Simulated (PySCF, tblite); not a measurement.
# C₃H₁₀N₂SeSi: geometry, infrared bands and NMR shifts

Aim: predict the infrared bands and NMR shifts of C₃H₁₀N₂SeSi (`C=C[Se]C[SiH](N)N`).

Computed with tblite 0.8.0 and PySCF 2.14.0, with density-fitted response routines of our own, on a single molecule in the gas phase. Atoms count from 0, in the outputs and in this text.

### 1 The starting structure

17 atoms, charge 0, multiplicity 1; geometry from: force field or distance geometry start.

Bonds of the start (Å): C0–C1 1.33, C1–Se2 1.91, Se2–C3 1.95, C3–Si4 1.89, Si4–N5 1.80, Si4–N6 1.78, C0–H7 1.08, C0–H8 1.08, C1–H9 1.11, C3–H10 1.12, C3–H11 1.08, Si4–H12 1.46, N5–H13 1.06, N5–H14 1.04, N6–H15 1.04, N6–H16 1.05.

### 2 Geometry optimisation with GFN2-xTB

Job settings and geometry (Å):

```
{"job": {"kind": "relax", "xc": "GFN2-xTB", "basis": "xTB"}, "charge": 0, "multiplicity": 1}
C      3.524200     0.167300    -0.296500
C      2.821400    -0.048900     0.815000
Se     1.189600    -1.036400     0.731200
C      0.048200    -0.203000    -0.617500
Si    -1.665500     0.053800     0.147200
N     -2.647900    -1.320200    -0.464000
N     -2.357800     1.566600    -0.490000
H      3.092000    -0.224500    -1.210500
H      4.457900     0.712300    -0.316400
H      3.171900     0.307500     1.808200
H     -0.058200    -0.869300    -1.516200
H      0.396200     0.763200    -0.951700
H     -1.641900    -0.048300     1.602000
H     -2.319600    -1.443800    -1.463600
H     -2.320600    -2.167400     0.044000
H     -2.346900     2.355300     0.194500
H     -3.349800     1.447900    -0.817100
```

Run with:

```sh
OMP_NUM_THREADS=1 python probes_run.py task.json out
```

One launch serves the whole session: the jobs run in the order shown.

Log:

```text
step      E/eV     max force
  0    -604.59845    1.823
  1    -604.80171    0.905
  2    -604.87366    0.829
  3    -604.90133    0.582
  4    -604.93326    0.480
  5    -604.97196    0.675
  6    -605.00181    0.745
  7    -605.03676    0.472
  8    -605.05046    0.275
  9    -605.05986    0.255
 10    -605.06907    0.324
 11    -605.08182    0.362
 12    -605.09642    0.330
 13    -605.10978    0.274
 14    -605.12050    0.248
 15    -605.13088    0.281
 16    -605.14220    0.287
 17    -605.15346    0.268
 18    -605.16329    0.357
 19    -605.17281    0.344
 20    -605.18370    0.266
 21    -605.19473    0.266
 22    -605.20539    0.276
 23    -605.21579    0.362
 24    -605.22578    0.313
 25    -605.23462    0.197
 26    -605.24170    0.187
 27    -605.24825    0.218
 28    -605.25707    0.315
 29    -605.26563    0.373
 30    -605.27430    0.299
 31    -605.27994    0.231
 32    -605.28534    0.173
 33    -605.28996    0.235
 34    -605.29535    0.187
 35    -605.29928    0.182
 36    -605.30297    0.193
 37    -605.30770    0.176
 38    -605.31373    0.220
 39    -605.32066    0.244
 40    -605.32675    0.232
 41    -605.33121    0.195
 42    -605.33463    0.148
 43    -605.33767    0.110
 44    -605.34095    0.139
 45    -605.34418    0.169
 46    -605.34827    0.159
 47    -605.35151    0.139
 48    -605.35432    0.119
 49    -605.35694    0.148
 50    -605.35973    0.161
 51    -605.36291    0.156
 52    -605.36603    0.114
 53    -605.36765    0.098
 54    -605.36898    0.086
 55    -605.37054    0.091
 56    -605.37192    0.087
 57    -605.37288    0.078
 58    -605.37339    0.042
 59    -605.37376    0.049
 60    -605.37416    0.050
 61    -605.37455    0.042
 62    -605.37486    0.041
 63    -605.37516    0.043
 64    -605.37555    0.055
 65    -605.37614    0.064
 66    -605.37687    0.078
 67    -605.37757    0.094
 68    -605.37818    0.080
 69    -605.37876    0.061
 70    -605.37931    0.055
 71    -605.37983    0.046
 72    -605.38035    0.054
 73    -605.38085    0.050
 74    -605.38125    0.049
 75    -605.38151    0.040
 76    -605.38175    0.042
 77    -605.38208    0.054
 78    -605.38251    0.056
 79    -605.38293    0.042
 80    -605.38324    0.043
 81    -605.38355    0.043
 82    -605.38399    0.053
 83    -605.38464    0.067
 84    -605.38525    0.052
 85    -605.38565    0.059
 86    -605.38593    0.058
 87    -605.38627    0.054
 88    -605.38674    0.063
 89    -605.38732    0.066
 90    -605.38786    0.064
 91    -605.38827    0.047
 92    -605.38857    0.041
 93    -605.38878    0.038
 94    -605.38898    0.032
 95    -605.38927    0.034
 96    -605.38955    0.038
 97    -605.38981    0.047
 98    -605.39011    0.048
 99    -605.39058    0.054
100    -605.39132    0.066
101    -605.39234    0.067
102    -605.39354    0.090
103    -605.39488    0.112
104    -605.39662    0.123
105    -605.39925    0.141
106    -605.40193    0.226
107    -605.40210    0.182
108    -605.40594    0.106
109    -605.40642    0.166
110    -605.40746    0.060
111    -605.40782    0.053
112    -605.40820    0.045
113    -605.40869    0.042
114    -605.40909    0.045
115    -605.40954    0.044
116    -605.40998    0.045
117    -605.41041    0.043
118    -605.41077    0.048
119    -605.41112    0.040
120    -605.41138    0.071
121    -605.41170    0.042
122    -605.41194    0.031
123    -605.41217    0.032
124    -605.41234    0.031
125    -605.41257    0.033
126    -605.41274    0.023
127    -605.41290    0.030
128    -605.41304    0.027
129    -605.41317    0.027
130    -605.41332    0.026
131    -605.41348    0.039
132    -605.41374    0.045
133    -605.41411    0.060
134    -605.41448    0.050
135    -605.41478    0.071
136    -605.41507    0.051
137    -605.41543    0.040
138    -605.41587    0.052
139    -605.41643    0.062
140    -605.41738    0.074
141    -605.41825    0.067
142    -605.41892    0.050
143    -605.41929    0.047
144    -605.41952    0.046
145    -605.41967    0.030
146    -605.41978    0.022
147    -605.41987    0.019
148    -605.41999    0.024
149    -605.42009    0.030
150    -605.42021    0.029
151    -605.42034    0.024
152    -605.42050    0.027
153    -605.42069    0.037
154    -605.42090    0.040
155    -605.42110    0.029
156    -605.42129    0.036
157    -605.42149    0.039
158    -605.42173    0.035
159    -605.42203    0.031
160    -605.42238    0.033
161    -605.42274    0.055
162    -605.42285    0.103
163    -605.42342    0.071
164    -605.42382    0.066
165    -605.42427    0.053
166    -605.42448    0.039
167    -605.42466    0.044
168    -605.42488    0.047
169    -605.42509    0.036
170    -605.42530    0.040
171    -605.42552    0.032
172    -605.42574    0.033
173    -605.42593    0.030
174    -605.42607    0.032
175    -605.42615    0.028
176    -605.42619    0.016
177    -605.42621    0.012
178    -605.42623    0.010
```

The steps of the relaxation: (not every step is listed)

```
step  energy from step 0 (eV)  largest force (eV/Å)
   0                   0.0000                1.8227
   1                  -0.2033                0.9055
   2                  -0.2752                0.8286
   3                  -0.3029                0.5824
   4                  -0.3348                0.4802
   5                  -0.3735                0.6746
   6                  -0.4034                0.7447
   7                  -0.4383                0.4720
   8                  -0.4520                0.2752
  24                  -0.6273                0.3131
  40                  -0.7283                0.2323
  56                  -0.7735                0.0873
  72                  -0.7819                0.0542
  88                  -0.7883                0.0631
 104                  -0.7982                0.1230
 120                  -0.8129                0.0714
 136                  -0.8166                0.0515
 152                  -0.8220                0.0273
 168                  -0.8264                0.0469
 173                  -0.8275                0.0303
 174                  -0.8276                0.0318
 175                  -0.8277                0.0275
 176                  -0.8277                0.0162
 177                  -0.8278                0.0117
 178                  -0.8278                0.0101
```

Close pairs (by a distance rule), those that changed most:

| bond | before (Å) | after (Å) | change (Å) |
| --- | --- | --- | --- |
| Si4–N5 | 1.796 | 1.721 | -0.075 |
| Si4–N6 | 1.782 | 1.726 | -0.056 |
| N5–H13 | 1.059 | 1.008 | -0.052 |
| N6–H16 | 1.051 | 1.007 | -0.045 |
| N6–H15 | 1.044 | 1.007 | -0.038 |
| C3–H10 | 1.124 | 1.090 | -0.034 |
| N5–H14 | 1.041 | 1.008 | -0.033 |
| C1–H9 | 1.112 | 1.082 | -0.030 |

The next job starts from the end point, and lists it.

### 3 Vibrational analysis with GFN2-xTB

Job settings and geometry (Å):

```
{"job": {"kind": "ir", "xc": "GFN2-xTB", "basis": "xTB"}, "charge": 0, "multiplicity": 1}
C      3.324741     0.335458    -0.291994
C      2.879237    -0.666204     0.448304
Se     1.074961    -1.071810     0.858335
C      0.123632     0.329799    -0.110845
Si    -1.759106     0.114860     0.155651
N     -2.394787    -1.452314    -0.163210
N     -2.468826     1.132503    -1.043596
H      2.667636     1.052802    -0.752857
H      4.378990     0.473704    -0.465110
H      3.550549    -1.380614     0.906104
H      0.399468     0.241893    -1.161418
H      0.482536     1.283058     0.275253
H     -2.063023     0.375641     1.569161
H     -2.586681    -1.704751    -1.119607
H     -1.969970    -2.230292     0.315880
H     -2.176788     2.095251    -1.081707
H     -3.469566     1.083047    -1.139913
```

Log:

```text
mode    cm-1     km/mol
  1      28.3      0.41
  2      53.3      0.23
  3      76.9      0.03
  4     126.2      1.06
  5     143.1      2.76
  6     170.1      5.69
  7     182.6      9.58
  8     224.5      7.08
  9     236.1      7.97
 10     261.4     12.43
 11     351.4      2.42
 12     522.5      0.72
 13     544.9    233.00
 14     552.5     11.41
 15     574.3     53.28
 16     594.5    192.58
 17     649.5    130.21
 18     670.9     52.39
 19     716.6    108.27
 20     743.6     56.45
 21     803.9     22.19
 22     812.9     62.35
 23     843.1     16.71
 24     896.6    292.44
 25     940.4    192.07
 26     972.8     21.62
 27     984.8     19.27
 28    1017.0     20.69
 29    1105.9     18.76
 30    1226.2     27.82
 31    1385.0      3.60
 32    1424.0     21.63
 33    1509.0     65.34
 34    1525.2     44.68
 35    1633.0     71.60
 36    2202.0    291.09
 37    2966.1     14.23
 38    2969.5     31.61
 39    3040.6     24.67
 40    3095.8     15.64
 41    3122.4     36.12
 42    3468.5      5.55
 43    3483.9      1.49
 44    3503.7      0.17
 45    3517.8      1.69
```

Which atoms move in the most intense modes:

| cm⁻¹ | km/mol | atoms |
| --- | --- | --- |
| 545 | 233.0 | H14 36 %, H13 28 %, N5 19 % |
| 594 | 192.6 | C3 27 %, H15 25 %, H16 21 %, N6 13 % |
| 650 | 130.2 | H12 79 % |
| 717 | 108.3 | C3 46 %, Si4 15 % |
| 897 | 292.4 | Si4 33 %, N6 25 %, H16 14 %, N5 10 % |
| 940 | 192.1 | Si4 43 %, N5 26 %, N6 13 % |
| 1633 | 71.6 | C0 48 %, C1 43 % |
| 2202 | 291.1 | H12 97 % |

### 4 Nuclear shieldings: PBE0/pcSseg-1

The job, as its differences from that of step 3:

```diff
@@ -1,2 +1,2 @@
-{"job": {"kind": "ir", "xc": "GFN2-xTB", "basis": "xTB"}, "charge": 0, "multiplicity": 1}
+{"job": {"kind": "nmr", "xc": "PBE0", "basis": "pcSseg-1"}, "charge": 0, "multiplicity": 1}
 C      3.324741     0.335458    -0.291994
```

With the program's defaults for keys left out, this is: GIAO PBE0/pcSseg-1 NMR shielding, non-relativistic, gas phase.

Log:

```text
coarse grid: 64248 points
cycle   1  E = -2919.8526285453  dE = -3.662e-01  |g| = 9.027e-01  |ddm| = 3.880e+00
cycle   2  E = -2919.7974868840  dE =  5.514e-02  |g| = 8.968e-01  |ddm| = 1.149e+00
cycle   3  E = -2919.9396521667  dE = -1.422e-01  |g| = 1.790e-01  |ddm| = 8.525e-01
cycle   4  E = -2919.9469449840  dE = -7.293e-03  |g| = 4.817e-02  |ddm| = 2.142e-01
cycle   5  E = -2919.9474970122  dE = -5.520e-04  |g| = 1.945e-02  |ddm| = 5.635e-02
cycle   6  E = -2919.9475850663  dE = -8.805e-05  |g| = 2.286e-03  |ddm| = 1.452e-02
cycle   7  E = -2919.9475860590  dE = -9.926e-07  |g| = 1.308e-03  |ddm| = 3.348e-03
final grid: 134328 points
cycle   8  E = -2919.9476057555  dE =  5.312e-07  |g| = 1.932e-03  |ddm| = 3.376e-03
cycle   9  E = -2919.9476043275  dE =  1.428e-06  |g| = 2.986e-03  |ddm| = 4.499e-03
cycle  10  E = -2919.9476067570  dE = -2.430e-06  |g| = 2.102e-04  |ddm| = 2.748e-03
cycle  11  E = -2919.9476067673  dE = -1.028e-08  |g| = 2.236e-05  |ddm| = 1.678e-04
cycle  12  E = -2919.9476067674  dE = -1.182e-10  |g| = 5.161e-06  |ddm| = 2.243e-05
converged SCF energy = -2919.9476067674

GIAO shielding tensors (ppm)
atom      isotropic    diamagn.    paramagn.     s11        s22        s33       span
  0 C       70.730     255.381    -184.651    -41.208     79.290    174.109    215.317
  1 C       39.872     256.121    -216.249    -72.961     43.451    149.127    222.088
  2 Se    1571.638    3001.046   -1429.408   1181.923   1468.818   2064.174    882.251
  3 C      167.820     259.589     -91.769    158.742    169.782    174.936     16.193
  4 Si     370.604     879.321    -508.718    336.005    363.862    411.945     75.940
  5 N      249.517     320.164     -70.648    213.525    262.282    272.743     59.218
  6 N      251.612     315.729     -64.116    215.277    266.664    272.896     57.620
  7 H       26.512      34.005      -7.493     23.385     23.747     32.404      9.019
  8 H       25.993      27.041      -1.048     22.786     24.571     30.623      7.837
  9 H       24.843      29.580      -4.736     21.831     23.153     29.547      7.716
 10 H       29.927      35.371      -5.444     24.161     28.908     36.712     12.551
 11 H       30.097      34.841      -4.744     23.949     29.157     37.185     13.236
 12 H       26.362      29.596      -3.234     22.876     24.435     31.776      8.899
 13 H       31.220      31.365      -0.145     24.577     27.140     41.942     17.365
 14 H       31.411      32.343      -0.933     22.995     29.315     41.922     18.927
 15 H       31.531      31.280       0.251     23.881     28.248     42.464     18.583
 16 H       31.223      28.151       3.072     23.361     27.144     43.164     19.803
```

Wall time 64 s (1 thread of Arm Neoverse N1, shared host); peak memory 0.84 GiB.

The references, computed at this level on geometries of the same kind, shield at (ppm): ¹H TMS 31.72, ¹³C TMS 186.9, ²⁹Si TMS 349.2, ¹⁵N NH3 267.7, ⁷⁷Se Me2Se 1758. Their shielding less the atom's gives the shift. The references are single molecules in the gas phase, so shifts against H2O, NH3, PH3, H3PO4 or CFCl3 are not on the usual liquid scales and can be off by tens of ppm. Atoms listed in one row are averaged.

```
             atoms                                 environment  σ (ppm)  δ (ppm)
                C1                                   alkene CH     39.9    147.1
                C0                        terminal =CH2 carbon     70.7    116.2
                C3                 sp3 CH2 bonded to Se and Si    167.8     19.1
                H9                    hydrogen on an alkene CH    24.84     6.87
                H8          hydrogen on a terminal =CH2 carbon    25.99     5.72
               H12      hydrogen on a silicon bonded to C, 2 N    26.36     5.35
                H7          hydrogen on a terminal =CH2 carbon    26.51     5.20
          H10, H11  hydrogen on an sp3 CH2 bonded to Se and Si    30.01     1.70
H13, H14, H15, H16         hydrogen on a nitrogen bonded to Si    31.35     0.37
               Se2                      selenium bonded to 2 C     1572      187
               Si4                 silicon bonded to C, 2 N, H    370.6    -21.4
            N5, N6                  nitrogen bonded to Si, 2 H    250.6     17.2
```

The run also stored atomic charges by several schemes (e):

```
 atoms  Mulliken    IAO  Hirshfeld  ESP fit
    C0     -0.16  -0.35      -0.13    -0.38
    C1     -0.27  -0.28      -0.08    -0.21
   Se2     -0.04   0.20       0.05    -0.08
    C3     -0.63  -0.70      -0.19    -0.71
   Si4      0.99   1.16       0.41     0.93
N5, N6     -0.63  -0.85      -0.32    -1.02
```

Mayer bond orders: C0–C1 1.90, C1–Se2 1.07, Se2–C3 1.04, C3–Si4 0.78, Si4–N5 1.07, Si4–N6 1.03.

### 5 Results

| quantity | value |
| --- | --- |
| strongest single infrared mode (GFN2-xTB) | 897 cm⁻¹, 292 km/mol |
| zero-point energy (GFN2-xTB) | 79.9 kcal/mol |
| ¹³C shifts against TMS (PBE0/pcSseg-1) | 147.1, 116.2, 19.1 ppm |
| ¹H shifts against TMS (PBE0/pcSseg-1, means over atoms taken as alike) | 6.87, 5.72, 5.35, 5.20, 1.70, 0.37 ppm |
| ⁷⁷Se shifts against Me2Se (PBE0/pcSseg-1) | 187 ppm |
| ²⁹Si shifts against TMS (PBE0/pcSseg-1) | -21.4 ppm |
| ¹⁵N shifts against NH3 (PBE0/pcSseg-1, means over atoms taken as alike) | 17.2 ppm |

Over 178 steps the energy fell by 0.828 eV; of the close pairs, Si4–N5 changed most, 1.796 to 1.721 Å. All 45 modes are real, so the xTB geometry is a minimum. The strongest single mode, at 897 cm⁻¹, is carried by Si4, N6, H16, N5. Unscaled tight-binding wavenumbers are off by several per cent, some by more. Its intensities can rank the bands wrongly. The most deshielded carbon is C1 (alkene CH), at 147.1 ppm: an sp2 carbon of a C=C bond. H9 (hydrogen on an alkene CH) lies farthest downfield among hydrogen, at 6.87 ppm; olefinic region. At PBE0/pcSseg-1: The widest tensor belongs to Se2: span 882 ppm, with a paramagnetic part of -1429 ppm. Spin-orbit coupling is left out, which matters for shieldings and couplings at and beside the heavy atoms.
